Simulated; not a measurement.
# Zn2SeS: the cost of one run

Computed with an electronic-structure code (plane waves, PAW, unless a step's input says otherwise).

1 further run of the same task is left out (it didn't finish).

### 1 Starting point

It takes space group R-3m (No. 166, trigonal). Conventional cell: a = 3.666 Å, b = 3.666 Å, c = 18.022 Å, α = 90.00°, β = 90.00°, γ = 120.00°. Around S (site symmetry -3m) lie 6 Zn at 2.56 Å. Se (site symmetry -3m) has 6 Zn at 2.63 Å as nearest neighbours. Zn (site symmetry 3m) has 3 S at 2.56 Å and 3 Se at 2.63 Å as nearest neighbours.

As a file:

```cif
data_structure
_symmetry_space_group_name_H-M 'R-3m:H'
_symmetry_Int_Tables_number 166
_cell_length_a 3.6665
_cell_length_b 3.6665
_cell_length_c 18.0221
_cell_angle_alpha 90.000
_cell_angle_beta 90.000
_cell_angle_gamma 120.000
_cell_volume 209.81
loop_
_atom_site_label
_atom_site_type_symbol
_atom_site_symmetry_multiplicity
_atom_site_Wyckoff_symbol
_atom_site_fract_x
_atom_site_fract_y
_atom_site_fract_z
_atom_site_occupancy
S1 S 3 a 0.00000 0.00000 0.00000 1
Se1 Se 3 b 0.66667 0.33333 0.83333 1
Zn1 Zn 6 c 0.33333 0.66667 0.92031 1
```

Cell and atoms come from an earlier r2SCAN relaxation.

### 2 PBE, anion s p, 6×6×6

Contents of input.yaml:

```yaml
crystal:
  lattice:
    - [1.8332407599, 1.0584220462, 6.0073609921]
    - [-1.8332407599, 1.0584220462, 6.0073609921]
    - [0.0, -2.1168440924, 6.0073609921]
  atoms:
    - { symbol: S, position: [1.0, 0.0, 0.0] }
    - { symbol: Se, position: [0.5, 0.5, 0.5] }
    - { symbol: Zn, position: [0.2536465885, 0.2536465885, 0.2536465885] }
    - { symbol: Zn, position: [0.7463534115, 0.7463534115, 0.7463534115] }
kpoints:
  mp_grid: { grid: [6, 6, 6] }
  band_path:
    path:
      - [[0.0, 0.0, 0.0], [0.5, 0.5, 0.5], [0.8126386380908, 0.1873613619092, 0.5]]
      - [[0.5, -0.1873613619092, 0.1873613619092], [0.5, 2.669155035126e-17, -4.398744257016e-17], [0.0, 0.0, 0.0], [0.3436806809546, -0.3436806809546, -4.875093403347e-18]]
      - [[0.6563193190454, -1.72958922189e-17, 0.3436806809546], [0.5, -1.72958922189e-17, 0.5], [0.0, 0.0, 0.0]]
    npoints: 10
hamiltonian:
  xc: pbe
scf:
  occupations: { method: fermi_dirac, width: 0.02 }
  n_extra_bands: 6
output:
  forces: false
  stress: false
  eigenvalues: true
  wannier:
    kmesh: [6, 6, 6]
    projections:
      - { species: S, l: s, shell: 3 }
      - { species: S, l: p, shell: 3 }
      - { species: Se, l: s, shell: 4 }
      - { species: Se, l: p, shell: 4 }
    minimise: true
    write_hr: true
    conv_tol: 1.0e-08
    max_iter: 3000
```

On the command line:

```bash
$ dft run input.yaml --threads 4 --pin off --max-ram 3686MiB --backend cpu --events-out ev --progress --plain --runs-dir out
```

**Question.** How long does this run take on 4 threads of Arm Neoverse N1, shared host, and how much memory does it need?

About 11 s, with a peak of 0.48 GiB.
